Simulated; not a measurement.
**C3H3F3O2 (methyl trifluoroacetate): B3LYP/6-31G(d) (Cartesian functions)**

Aim: the energy change on altering one bond length of C3H3F3O2 (methyl trifluoroacetate) at B3LYP/6-31G* (Cartesian functions), from 2 runs. 

The calculation is run with an electronic-structure code.

64 further runs of the same task are left out: 64 set aside as unsound or not needed. Runs told in other sessions of the task aren't counted.

## 1. Starting point

C3H3F3O2: 11 atoms, total charge 0, spin state singlet. SMILES: `COC(=O)C(F)(F)F`. Geometry: relaxed at PBE0-D4/def2-TZVP. This is one conformer, not always the lowest.

Bond lengths: C1–O2 1.430 Å, O2–C3 1.320 Å, C3–O4 1.193 Å, C3–C5 1.545 Å, C5–F6 1.334 Å, C5–F7 1.321 Å, C5–F8 1.333 Å, C1–H9 1.086 Å, C1–H10 1.090 Å, C1–H11 1.090 Å. Some angles: C1–O2–C3 115.3°, O2–C3–O4 127.1°, O2–C3–C5 109.6°, O4–C3–C5 123.3°, C3–C5–F6 110.4°, C3–C5–F7 110.4°, C3–C5–F8 110.6°, F6–C5–F7 108.6°, F6–C5–F8 108.2°, F7–C5–F8 108.6°.

## 2. A single-point energy at B3LYP/6-31G(d) (Cartesian functions)

molecule.yaml reads:

```yaml
crystal:
  periodic: [false, false, false]
  atoms:
    - symbol: C
      position_ang: [0.987340, -1.388300, 0.800210]
    - symbol: O
      position_ang: [0.048370, -0.316560, 0.677640]
    - symbol: C
      position_ang: [-0.029210, 0.230460, -0.520820]
    - symbol: O
      position_ang: [0.592550, -0.074050, -1.492370]
    - symbol: C
      position_ang: [-1.073790, 1.368470, -0.504200]
    - symbol: F
      position_ang: [-0.719200, 2.313270, 0.367600]
    - symbol: F
      position_ang: [-1.175430, 1.917080, -1.701670]
    - symbol: F
      position_ang: [-2.270350, 0.900460, -0.147950]
    - symbol: H
      position_ang: [0.921890, -1.718460, 1.833240]
    - symbol: H
      position_ang: [1.992680, -1.035020, 0.570100]
    - symbol: H
      position_ang: [0.725140, -2.197350, 0.118230]
basis:
  gaussian:
    orbitals: "6-31G*"
total_charge: 0
hamiltonian:
  xc: {name: B3LYP}
accuracy: high
output:
  orbitals: {seedname: orbitals}
```

On the command line:

```
dft run molecule.yaml --threads 1 --pin off --max-ram 3480MiB --events-out events.jsonl --progress --plain --runs-dir runs
```

The log of the run:

```text
Warning: RAYON_NUM_THREADS=1 ignored (pool sized by the plan → 1); use --threads N
Functional definition: B3LYP
  name "B3LYP"
  parameter a0 = 0.2
  parameter ax = 0.72
  parameter ac = 0.81
  exchange = (1 - a0 - ax)*slater_x + ax*b88_x + a0*exact_x
  correlation = (1 - ac)*vwn_rpa_c + ac*lyp_c
2849 factors; integrals over basis functions are off by at most 6.8e-9 eV
mean field evaluation 1: about -15397.0545 eV, gradient 6.5e1 eV
mean field evaluation 2: about -15383.2741 eV, gradient 1.1e2 eV
mean field evaluation 4: about -15403.8519 eV, gradient 7.8e0 eV
mean field evaluation 8: about -15404.0916 eV, gradient 7.1e-1 eV
mean field evaluation 16: about -15404.0929 eV, gradient 2.5e-4 eV
mean field -15404.09293546 eV, -566.0899741089 hartree, gradient 8.9e-8 eV, S^2 0.000000; 0 other end points of the search recorded, 0 dependent functions left out
reference -15404.09296599 eV, -566.0899752307 hartree; 32, 32 occupied and 94, 94 virtual orbitals, 2849 factors
Total energy: -15404.09296599 eV, -566.0899752307 hartree
```

Run time: 18 s. Hardware: 1 thread of Arm Neoverse V1, shared host; peak memory 0.56 GiB.

## 3. The distorted shape at the same level

job.yaml reads:

```yaml
crystal:
  periodic: [false, false, false]
  atoms:
    - {symbol: C, position_ang: [0.183070, -1.670923, 0.984298]}
    - {symbol: O, position_ang: [-0.755900, -0.599183, 0.861728]}
    - {symbol: C, position_ang: [-0.833480, -0.052163, -0.336732]}
    - {symbol: O, position_ang: [-0.211720, -0.356673, -1.308282]}
    - {symbol: C, position_ang: [-1.878060, 1.085847, -0.320112]}
    - {symbol: F, position_ang: [-1.523470, 2.030647, 0.551688]}
    - {symbol: F, position_ang: [-1.979700, 1.634457, -1.517582]}
    - {symbol: F, position_ang: [-3.074620, 0.617837, 0.036138]}
    - {symbol: H, position_ang: [0.117620, -2.001083, 2.017328]}
    - {symbol: H, position_ang: [1.992680, -1.035020, 0.570100]}
    - {symbol: H, position_ang: [-0.079130, -2.479973, 0.302318]}
basis:
  gaussian: {orbitals: "6-31G*"}
hamiltonian: {xc: {name: B3LYP}}
accuracy: high
output: {orbitals: {seedname: orbitals}}
```

On the command line:

```
dft run job.yaml --threads 1 --pin off --max-ram 3480MiB --events-out events.jsonl --progress --plain --runs-dir runs
```

The log of the run, cut to the lines that bear on the results:

```text
Warning: RAYON_NUM_THREADS=1 ignored (pool sized by the plan → 1); use --threads N
[... 7 set-up lines as earlier in the session ...]
2852 factors; integrals over basis functions are off by at most 6.5e-9 eV
mean field evaluation 1: about -15393.3616 eV, gradient 6.5e1 eV
mean field evaluation 2: about -15376.9548 eV, gradient 1.1e2 eV
mean field evaluation 4: about -15400.3837 eV, gradient 9.5e0 eV
mean field evaluation 8: about -15400.6889 eV, gradient 9.3e-1 eV
mean field evaluation 16: about -15400.6911 eV, gradient 4.0e-4 eV
mean field -15400.69105857 eV, -565.9649574391 hartree, gradient 3.6e-8 eV, S^2 0.000000; 0 other end points of the search recorded, 0 dependent functions left out
reference -15400.69109223 eV, -565.9649586760 hartree; 32, 32 occupied and 94, 94 virtual orbitals, 2852 factors
Total energy: -15400.69109223 eV, -565.9649586760 hartree
```

It took 20 s on 1 thread of Arm Neoverse V1, shared host; peak memory 0.56 GiB.

## 4. Summary of results

Level: B3LYP/6-31G* (Cartesian functions).

```
                                                          quantity          value
                                         first shape: total energy  -566.08998 Eh
                                          first shape: HOMO energy       -8.26 eV
                                          first shape: LUMO energy       -0.67 eV
                                        first shape: HOMO–LUMO gap        7.60 eV
                                     distorted shape: total energy  -565.96496 Eh
                                      distorted shape: HOMO energy       -8.01 eV
                                      distorted shape: LUMO energy       -2.39 eV
                                    distorted shape: HOMO–LUMO gap        5.63 eV
energy change with the C1–H10 bond stretched from 1.090 to 1.962 Å       3.402 eV
```

With the C1–H10 bond stretched from 1.090 to 1.962 Å the energy rises by 3.40 eV (78 kcal/mol). The first shape isn't relaxed at this level, so the change isn't measured from a minimum. A restricted reference can't describe the breaking bond well at this length.
